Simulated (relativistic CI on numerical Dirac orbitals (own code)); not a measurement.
# Fr¹²⁺: one ion under different settings

Aim: see what numerical and physical settings do to the SCF, the total energy and the lowest levels of Fr¹²⁺.

Program: relativistic CI on numerical Dirac orbitals (own code) version 3. Level of theory: Dirac-Coulomb-Breit CI, KLI orbitals optimised for each configuration, model QED (radiative potential, 1s self-energy scaled to tabulated hydrogen-like ionisation energies), numerical settings as typed. These are calculated values, not measurements, unless marked.

### 1 Starting point

* ion: Fr¹²⁺ (Fr XIII)
* nuclear charge: 87
* electrons: 75
* isotope: A = 223

### 2 The usual input

The run's settings:

```ini
atom Fr  Z=87  charge=12  electrons=75
nucleus A=223  rms_radius_fm=5.6951
hamiltonian dirac-coulomb  breit=on  qed=on  c_scale=1
orbitals kli  potential=per-configuration
slater_scale 1
correlation none
mixing on
grid step=0.0125 r_max=20
scf mixing=0.4 start=green max_iterations=150 tolerance=2e-08 node_fill=0.05
configurations
  [Xe] 4f14 5d7
  [Xe] 4f14 5d6 6s
  [Kr] 4d10 4f14 5s2 5p5 5d8
  [Xe] 4f14 5d6 6p
  [Xe] 4f14 5d5 6s2
end
```

Launch:

```console
$ python run_levels.py task.json out
```

One command runs all members of the session, one after another, from task.json.

From the run's result record (rounded, not every field):

```text
{
  "status": "converged",
  "levels [i, E_cm, J2, conf, term, w_term, w_jj]": [
    [0, 0, 9, "5p6 5d7", "4F", 0.7068, 0.9429],
    [1, 19399.954, 3, "5p6 5d7", "2P", 0.4741, 0.9686],
    [2, 26464.802, 5, "5p6 5d7", "2D", 0.4358, 0.8627],
    [3, 39448.055, 7, "5p6 5d7", "4F", 0.9097, 0.9692],
    [4, 53611.253, 3, "5p6 5d7", "4F", 0.4192, 0.9572],
    [5, 53662.203, 9, "5p6 5d7", "2G", 0.4066, 0.9279],
    [6, 55825.586, 5, "5p6 5d7", "4P", 0.6133, 0.8968],
    [7, 61088.287, 1, "5p6 5d7", "4P", 0.575, 0.9875],
    [8, 66382, 11, "5p6 5d7", "2H", 0.9998, 0.9998],
    [9, 72590.011, 7, "5p6 5d7", "2G", 0.6359, 0.8888],
    [10, 83869.489, 5, "5p6 5d7", "2F", 0.7479, 0.9055],
    [11, 94574.247, 5, "5p6 5d7", "2D", 0.4811, 0.9039],
    [12, 95769.025, 3, "5p6 5d7", "4F", 0.3592, 0.8136],
    [13, 107167.69, 1, "5p6 5d7", "2P", 0.5752, 0.9874],
    "... 16 more rows left out ..."
  ],
  "total_energy [Ha]": -24214.983822,
  "n_levels_all": 344,
  "overlap": 1.46689e-11,
  "scf_iterations": [12, 12, 12, 12, 12],
  "orbital_energies [Ha]": {"1s": -3719.56, "2s": -685.957, "2p1/2": -660.737, "2p3/2": -554.107, "3s": -174.962, "3p1/2": -163.462, "3p3/2": -139.263, "3d3/2": -120.594, "3d5/2": -115.552, "4s": -48.2104, "4p1/2": -43.1013, "4p3/2": -36.9717, "4d3/2": -28.7038, "4d5/2": -27.5598, "4f5/2": -16.7504, "4f7/2": -16.4686, "5s": -15.4319, "5p1/2": -13.5196, "5p3/2": -12.1309, "5d3/2": -9.26876, "5d5/2": -9.05184},
  "configurations [conf, odd, states, E_av_Ha, breit_Ha, qed_Ha]": [
    ["5p6 5d7", 0, 120, -24266.56732, 30.61, 21.31],
    ["5p6 5d6 6s", 0, 420, -24264.43997, 30.61, 21.32],
    ["5p5 5d8", 1, 270, -24262.81735, 30.59, 21.31],
    ["5p6 5d6 6p", 1, 1260, -24263.45496, 30.61, 21.31],
    ["5p6 5d5 6s2", 0, 252, -24262.20084, 30.61, 21.32]
  ],
  "scf_steps of the first configuration [iteration, E_Ha, residual, outer_eigenvalue_Ha]": [
    [1, -24048.52204, 6.03, -19.12],
    [2, -24233.10752, 2.47, -12.75],
    [3, -24265.13687, 0.362, -9.282],
    [4, -24266.18771, 0.304, -9.429],
    [5, -24266.56746, 0.0121, -9.057],
    [6, -24266.56523, 0.00851, -9.052],
    [7, -24266.5673, 0.000267, -9.053],
    [8, -24266.5673, 0.000151, -9.052],
    [9, -24266.56731, 5.74e-05, -9.052],
    [10, -24266.56732, 2.8e-06, -9.052],
    [11, -24266.56732, 6.11e-07, -9.052],
    [12, -24266.56732, 1.25e-09, -9.052]
  ]
}
```

It took 0.82 s on 1 thread of Neoverse-N1, shared host.

### 3 Iteration limit 20, potential mixing 0.05, end of the grid 60.0

Settings: those of step 2 with these lines changed.

```diff
@@ -7,4 +7,4 @@
 mixing on
-grid step=0.0125 r_max=20
-scf mixing=0.4 start=green max_iterations=150 tolerance=2e-08 node_fill=0.05
+grid step=0.0125 r_max=60
+scf mixing=0.05 start=green max_iterations=20 tolerance=2e-08 node_fill=0.05
 configurations
```

Result record:

```text
{
  "status": "converged",
  "levels [i, E_cm, J2, conf, term, w_term]": [
    [0, 0, 9, "5p6 5d7", "4F", 0.7068],
    [1, 19399.954, 3, "5p6 5d7", "2P", 0.4741],
    [2, 26464.802, 5, "5p6 5d7", "2D", 0.4358],
    [3, 39448.055, 7, "5p6 5d7", "4F", 0.9097],
    [4, 53611.253, 3, "5p6 5d7", "4F", 0.4192],
    [5, 53662.203, 9, "5p6 5d7", "2G", 0.4066],
    [6, 55825.586, 5, "5p6 5d7", "4P", 0.6133],
    [7, 61088.287, 1, "5p6 5d7", "4P", 0.575],
    "... 22 more rows left out ..."
  ],
  "total_energy [Ha]": -24214.983822,
  "n_levels_all": 344,
  "overlap": 1.46675e-11,
  "scf_iterations": [14, 16, 14, 16, 14],
  "orbital_energies [Ha]": {"1s": -3719.56, "2s": -685.957, "2p1/2": -660.737, "2p3/2": -554.107, "3s": -174.962, "3p1/2": -163.462, "3p3/2": -139.263, "3d3/2": -120.594, "3d5/2": -115.552, "4s": -48.2104, "4p1/2": -43.1013, "4p3/2": -36.9717, "4d3/2": -28.7038, "4d5/2": -27.5598, "4f5/2": -16.7504, "4f7/2": -16.4686, "5s": -15.4319, "5p1/2": -13.5196, "5p3/2": -12.1309, "5d3/2": -9.26876, "5d5/2": -9.05184},
  "configurations [conf, odd, states, E_av_Ha, breit_Ha, qed_Ha]": [
    ["5p6 5d7", 0, 120, -24266.56732, 30.61, 21.31],
    ["5p6 5d6 6s", 0, 420, -24264.43997, 30.61, 21.32],
    ["5p5 5d8", 1, 270, -24262.81735, 30.59, 21.31],
    ["5p6 5d6 6p", 1, 1260, -24263.45496, 30.61, 21.31],
    ["5p6 5d5 6s2", 0, 252, -24262.20084, 30.61, 21.32]
  ],
  "scf_steps of the first configuration [iteration, E_Ha, residual, outer_eigenvalue_Ha]": [
    [1, -24048.52204, 6.03, -19.12],
    [2, -24078.16289, 5.63, -18.21],
    [3, -24258.61563, 0.934, -9.281],
    [4, -24265.22873, 0.443, -9.948],
    [5, -24266.29441, 0.235, -9.156],
    [6, -24266.56446, 0.0289, -9.075],
    [7, -24266.56506, 0.0127, -9.075],
    [8, -24266.56724, 0.00042, -9.053],
    [9, -24266.56716, 0.000689, -9.053],
    [10, -24266.56732, 3.33e-05, -9.052],
    [11, -24266.56732, 2.98e-05, -9.052],
    [12, -24266.56732, 2.15e-06, -9.052],
    [13, -24266.56732, 3.12e-06, -9.052],
    [14, -24266.56732, 9.05e-09, -9.052]
  ]
}
```

Wall time 0.92 s (1 thread of Neoverse-N1, shared host).

### 4 Speed-of-light factor 2

The run's settings:

```ini
atom Fr  Z=87  charge=12  electrons=75
nucleus A=223  rms_radius_fm=5.6951
hamiltonian dirac-coulomb  breit=on  qed=on  c_scale=2
orbitals kli  potential=per-configuration
slater_scale 1
correlation none
mixing on
grid step=0.0125 r_max=20
scf mixing=0.4 start=green max_iterations=150 tolerance=2e-08 node_fill=0.05
configurations
  [Xe] 4f14 5d7
  [Xe] 4f14 5d6 6s
  [Kr] 4d10 4f14 5s2 5p5 5d8
  [Xe] 4f14 5d6 6p
  [Xe] 4f14 5d5 6s2
end
```

Result record:

```text
{
  "status": "converged",
  "levels [i, E_cm, J2, conf, term, w_term]": [
    [0, 0, 9, "5p6 5d7", "4F", 0.9369],
    [1, 8163.8927, 7, "5p6 5d7", "4F", 0.9831],
    [2, 12288.732, 5, "5p6 5d7", "4F", 0.9333],
    [3, 14645.482, 3, "5p6 5d7", "4F", 0.8731],
    [4, 24260.444, 3, "5p6 5d7", "4P", 0.5817],
    [5, 26214.732, 5, "5p6 5d7", "4P", 0.9367],
    [6, 27915.065, 9, "5p6 5d7", "2G", 0.7424],
    [7, 30809.085, 1, "5p6 5d7", "4P", 0.8091],
    "... 22 more rows left out ..."
  ],
  "total_energy [Ha]": -22802.472181,
  "n_levels_all": 344,
  "overlap": 1.50271e-11,
  "scf_iterations": [12, 12, 12, 12, 12],
  "orbital_energies [Ha]": {"1s": -3379.96, "2s": -592.855, "2p1/2": -572.197, "2p3/2": -550.862, "3s": -151.473, "3p1/2": -141.642, "3p3/2": -136.867, "3d3/2": -119.051, "3d5/2": -117.815, "4s": -42.0378, "4p1/2": -37.6168, "4p3/2": -36.4183, "4d3/2": -28.4513, "4d5/2": -28.1723, "4f5/2": -17.3677, "4f7/2": -17.2937, "5s": -13.9643, "5p1/2": -12.3104, "5p3/2": -12.037, "5d3/2": -9.25196, "5d5/2": -9.19844},
  "configurations [conf, odd, states, E_av_Ha, breit_Ha, qed_Ha]": [
    ["5p6 5d7", 0, 120, -22820.52351, 6.949, 11.27],
    ["5p6 5d6 6s", 0, 420, -22817.85887, 6.949, 11.28],
    ["5p5 5d8", 1, 270, -22817.32732, 6.946, 11.27],
    ["5p6 5d6 6p", 1, 1260, -22817.17295, 6.95, 11.27],
    ["5p6 5d5 6s2", 0, 252, -22815.06147, 6.949, 11.28]
  ],
  "scf_steps of the first configuration [iteration, E_Ha, residual, outer_eigenvalue_Ha]": [
    [1, -22646.11478, 5.6, -18.76],
    [2, -22793.58706, 2.35, -12.79],
    [3, -22819.5133, 0.312, -9.418],
    [4, -22820.25782, 0.268, -9.543],
    [5, -22820.5226, 0.00413, -9.192],
    [6, -22820.5225, 0.00529, -9.201],
    [7, -22820.5236, 0.00125, -9.2],
    [8, -22820.5235, 0.000134, -9.198],
    [9, -22820.52351, 7.87e-05, -9.198],
    [10, -22820.52351, 1.62e-06, -9.198],
    [11, -22820.52351, 4.94e-07, -9.198],
    [12, -22820.52351, 7.81e-10, -9.198]
  ]
}
```

It took 0.82 s on 1 thread of Neoverse-N1, shared host.

With a scaled speed of light this is not the real ion; the QED potentials keep the true α and change only through the orbitals.

### 5 End of the grid 60.0, potential mixing 0.2, Slater scale 0.6

The run's settings:

```ini
atom Fr  Z=87  charge=12  electrons=75
nucleus A=223  rms_radius_fm=5.6951
hamiltonian dirac-coulomb  breit=on  qed=on  c_scale=1
orbitals kli  potential=per-configuration
slater_scale 0.6
correlation none
mixing on
grid step=0.0125 r_max=60
scf mixing=0.2 start=green max_iterations=150 tolerance=2e-08 node_fill=0.05
configurations
  [Xe] 4f14 5d7
  [Xe] 4f14 5d6 6s
  [Kr] 4d10 4f14 5s2 5p5 5d8
  [Xe] 4f14 5d6 6p
  [Xe] 4f14 5d5 6s2
end
```

Result record:

```text
{
  "status": "converged",
  "levels [i, E_cm, J2, conf, term, w_term]": [
    [0, 0, 9, "5p6 5d7", "4F", 0.6271],
    [1, 11490.67, 3, "5p6 5d7", "2P", 0.4898],
    [2, 17388.218, 5, "5p6 5d7", "2D", 0.4844],
    [3, 41447.837, 7, "5p6 5d7", "4F", 0.874],
    [4, 49103.44, 9, "5p6 5d7", "2H", 0.3545],
    [5, 50252.486, 3, "5p6 5d7", "4P", 0.3507],
    [6, 51923.901, 5, "5p6 5d7", "4P", 0.5907],
    [7, 54232.732, 1, "5p6 5d7", "4P", 0.5321],
    "... 22 more rows left out ..."
  ],
  "total_energy [Ha]": -24214.945432,
  "n_levels_all": 344,
  "overlap": 1.4668e-11,
  "scf_iterations": [13, 13, 13, 13, 13],
  "orbital_energies [Ha]": {"1s": -3719.56, "2s": -685.957, "2p1/2": -660.737, "2p3/2": -554.107, "3s": -174.962, "3p1/2": -163.462, "3p3/2": -139.263, "3d3/2": -120.594, "3d5/2": -115.552, "4s": -48.2104, "4p1/2": -43.1013, "4p3/2": -36.9717, "4d3/2": -28.7038, "4d5/2": -27.5598, "4f5/2": -16.7504, "4f7/2": -16.4686, "5s": -15.4319, "5p1/2": -13.5196, "5p3/2": -12.1309, "5d3/2": -9.26876, "5d5/2": -9.05184},
  "configurations [conf, odd, states, E_av_Ha, breit_Ha, qed_Ha]": [
    ["5p6 5d7", 0, 120, -24266.56732, 30.61, 21.31],
    ["5p6 5d6 6s", 0, 420, -24264.43997, 30.61, 21.32],
    ["5p5 5d8", 1, 270, -24262.81735, 30.59, 21.31],
    ["5p6 5d6 6p", 1, 1260, -24263.45496, 30.61, 21.31],
    ["5p6 5d5 6s2", 0, 252, -24262.20084, 30.61, 21.32]
  ],
  "scf_steps of the first configuration [iteration, E_Ha, residual, outer_eigenvalue_Ha]": [
    [1, -24048.52204, 6.03, -19.12],
    [2, -24156.86045, 4.37, -15.68],
    [3, -24261.97813, 0.682, -9.265],
    [4, -24265.74829, 0.47, -9.876],
    [5, -24266.55656, 0.0581, -9.078],
    [6, -24266.56291, 0.0165, -9.06],
    [7, -24266.56715, 0.000876, -9.053],
    [8, -24266.56717, 0.000687, -9.052],
    [9, -24266.56732, 1.13e-05, -9.052],
    [10, -24266.56732, 1.23e-05, -9.052],
    [11, -24266.56732, 8.4e-07, -9.052],
    [12, -24266.56732, 7.29e-08, -9.052],
    [13, -24266.56732, 3.07e-09, -9.052]
  ]
}
```

Run time: 0.86 s. Hardware: 1 thread of Neoverse-N1, shared host.

### 6 Start potential previous

Settings: those of step 5 with these lines changed.

```diff
@@ -4,7 +4,7 @@
 orbitals kli  potential=per-configuration
-slater_scale 0.6
+slater_scale 1
 correlation none
 mixing on
-grid step=0.0125 r_max=60
-scf mixing=0.2 start=green max_iterations=150 tolerance=2e-08 node_fill=0.05
+grid step=0.0125 r_max=20
+scf mixing=0.4 start=previous max_iterations=150 tolerance=2e-08 node_fill=0.05
 configurations
```

Result record:

```text
{
  "status": "converged",
  "levels [i, E_cm, J2, conf, term, w_term]": [
    [0, 0, 9, "5p6 5d7", "4F", 0.7068],
    [1, 19399.954, 3, "5p6 5d7", "2P", 0.4741],
    [2, 26464.802, 5, "5p6 5d7", "2D", 0.4358],
    [3, 39448.055, 7, "5p6 5d7", "4F", 0.9097],
    [4, 53611.253, 3, "5p6 5d7", "4F", 0.4192],
    [5, 53662.203, 9, "5p6 5d7", "2G", 0.4066],
    [6, 55825.586, 5, "5p6 5d7", "4P", 0.6133],
    [7, 61088.287, 1, "5p6 5d7", "4P", 0.575],
    "... 22 more rows left out ..."
  ],
  "total_energy [Ha]": -24214.983822,
  "n_levels_all": 344,
  "overlap": 1.46674e-11,
  "scf_iterations": [11, 9, 8, 10, 10],
  "orbital_energies [Ha]": {"1s": -3719.56, "2s": -685.957, "2p1/2": -660.737, "2p3/2": -554.107, "3s": -174.962, "3p1/2": -163.462, "3p3/2": -139.263, "3d3/2": -120.594, "3d5/2": -115.552, "4s": -48.2104, "4p1/2": -43.1013, "4p3/2": -36.9717, "4d3/2": -28.7038, "4d5/2": -27.5598, "4f5/2": -16.7504, "4f7/2": -16.4686, "5s": -15.4319, "5p1/2": -13.5196, "5p3/2": -12.1309, "5d3/2": -9.26876, "5d5/2": -9.05184},
  "configurations [conf, odd, states, E_av_Ha, breit_Ha, qed_Ha]": [
    ["5p6 5d7", 0, 120, -24266.56732, 30.61, 21.31],
    ["5p6 5d6 6s", 0, 420, -24264.43997, 30.61, 21.32],
    ["5p5 5d8", 1, 270, -24262.81735, 30.59, 21.31],
    ["5p6 5d6 6p", 1, 1260, -24263.45496, 30.61, 21.31],
    ["5p6 5d5 6s2", 0, 252, -24262.20084, 30.61, 21.32]
  ],
  "scf_steps of the first configuration [iteration, E_Ha, residual, outer_eigenvalue_Ha]": [
    [1, -24248.91705, 2.63, -7.132],
    [2, -24264.38897, 0.715, -8.256],
    [3, -24266.45007, 0.0906, -8.95],
    [4, -24266.56839, 0.0238, -9.109],
    [5, -24266.56302, 0.0225, -9.029],
    [6, -24266.56756, 0.00169, -9.053],
    [7, -24266.56729, 0.000117, -9.052],
    [8, -24266.56732, 2.58e-05, -9.052],
    [9, -24266.56732, 7.39e-07, -9.052],
    [10, -24266.56732, 3.02e-07, -9.052],
    [11, -24266.56732, 1.81e-09, -9.052]
  ]
}
```

It took 0.71 s on 1 thread of Neoverse-N1, shared host.

### 7 Node fill 5

Settings: those of step 6 with these lines changed.

```diff
@@ -8,3 +8,3 @@
 grid step=0.0125 r_max=20
-scf mixing=0.4 start=previous max_iterations=150 tolerance=2e-08 node_fill=0.05
+scf mixing=0.4 start=green max_iterations=98 tolerance=2e-08 node_fill=5
 configurations
```

Result record:

```text
{
  "status": "converged",
  "levels [i, E_cm, J2, conf, term, w_term]": [
    [0, 0, 9, "5p6 5d7", "4F", 0.6918],
    [1, 18729.16, 3, "5p6 5d7", "2P", 0.4782],
    [2, 26115.685, 5, "5p6 5d7", "2D", 0.4466],
    [3, 42052.283, 7, "5p6 5d7", "4F", 0.9035],
    [4, 55580.838, 9, "5p6 5d7", "2G", 0.3899],
    [5, 55874.2, 3, "5p6 5d7", "4F", 0.4044],
    [6, 58107.556, 5, "5p6 5d7", "4P", 0.6071],
    [7, 62966.531, 1, "5p6 5d7", "4P", 0.5664],
    "... 22 more rows left out ..."
  ],
  "total_energy [Ha]": -24214.077772,
  "n_levels_all": 344,
  "overlap": 2.40028e-11,
  "scf_iterations": [12, 13, 12, 13, 13],
  "orbital_energies [Ha]": {"1s": -3705.35, "2s": -679.18, "2p1/2": -652.95, "2p3/2": -547.323, "3s": -171.857, "3p1/2": -160.118, "3p3/2": -136.284, "3d3/2": -117.417, "3d5/2": -112.496, "4s": -46.6358, "4p1/2": -41.4987, "4p3/2": -35.5004, "4d3/2": -27.2643, "4d5/2": -26.1605, "4f5/2": -15.4803, "4f7/2": -15.2156, "5s": -14.7375, "5p1/2": -12.8575, "5p3/2": -11.5479, "5d3/2": -8.77388, "5d5/2": -8.57507},
  "configurations [conf, odd, states, E_av_Ha, breit_Ha, qed_Ha]": [
    ["5p6 5d7", 0, 120, -24265.28382, 30.3, 21.25],
    ["5p6 5d6 6s", 0, 420, -24263.16325, 30.31, 21.25],
    ["5p5 5d8", 1, 270, -24261.53926, 30.29, 21.24],
    ["5p6 5d6 6p", 1, 1260, -24262.17926, 30.31, 21.25],
    ["5p6 5d5 6s2", 0, 252, -24260.93406, 30.31, 21.26]
  ],
  "scf_steps of the first configuration [iteration, E_Ha, residual, outer_eigenvalue_Ha]": [
    [1, -24048.52204, 6.44, -19.12],
    [2, -24241.04162, 2.62, -12.41],
    [3, -24261.23737, 0.435, -8.851],
    [4, -24266.43767, 0.369, -8.999],
    [5, -24265.35025, 0.0178, -8.579],
    [6, -24265.23271, 0.0102, -8.577],
    [7, -24265.28313, 0.000228, -8.576],
    [8, -24265.28355, 7.71e-05, -8.575],
    [9, -24265.28374, 2.48e-05, -8.575],
    [10, -24265.28383, 2.39e-06, -8.575],
    [11, -24265.28382, 1.1e-06, -8.575],
    [12, -24265.28382, 4.51e-09, -8.575]
  ]
}
```

Run time: 0.84 s. Hardware: 1 thread of Neoverse-N1, shared host.

This setting is unsound; the numbers are not properties of the ion.

### 8 The runs side by side

| setting | total energy less usual (Ha) | largest shift of a level among the lowest eight of both runs, same label and place (cm⁻¹) | SCF iterations | time | lowest level | kind of change |
| --- | --- | --- | --- | --- | --- | --- |
| usual | 0 | 0 | 60 | 0.82 s | 5d7 [5d5/2^3] J=9/2 | - |
| iteration limit 20, potential mixing 0.05, end of the grid 60.0 | 0 | 0 | 74 | 0.92 s | 5d7 [5d5/2^3] J=9/2 | numerical |
| speed-of-light factor 2 | 1.41e+03 | 31300 | 60 | 0.82 s | 5d7 4F9/2 | unphysical constant |
| end of the grid 60.0, potential mixing 0.2, Slater scale 0.6 | 0.0384 | 9080 | 65 | 0.86 s | 5d7 [5d5/2^3] J=9/2 | model term |
| start potential previous | 0 | 0 | 48 | 0.71 s | 5d7 [5d5/2^3] J=9/2 | numerical |
| node fill 5 | 0.906 | 2600 | 63 | 0.84 s | 5d7 [5d5/2^3] J=9/2 | unsound |

### 9 Results

```
                    quantity                value
lowest level, usual settings  5d7 [5d5/2^3] J=9/2
                total energy       -24214.9838 Ha
            first excitation         19400.0 cm⁻¹
```

**Reading.** Among the runs whose levels can be followed, they move most under «speed-of-light factor 2» (unphysical constant), by up to 31300 cm⁻¹. No visible change in the result comes from «iteration limit 20, potential mixing 0.05, end of the grid 60.0» or «start potential previous». Only the listed configurations are in the model.
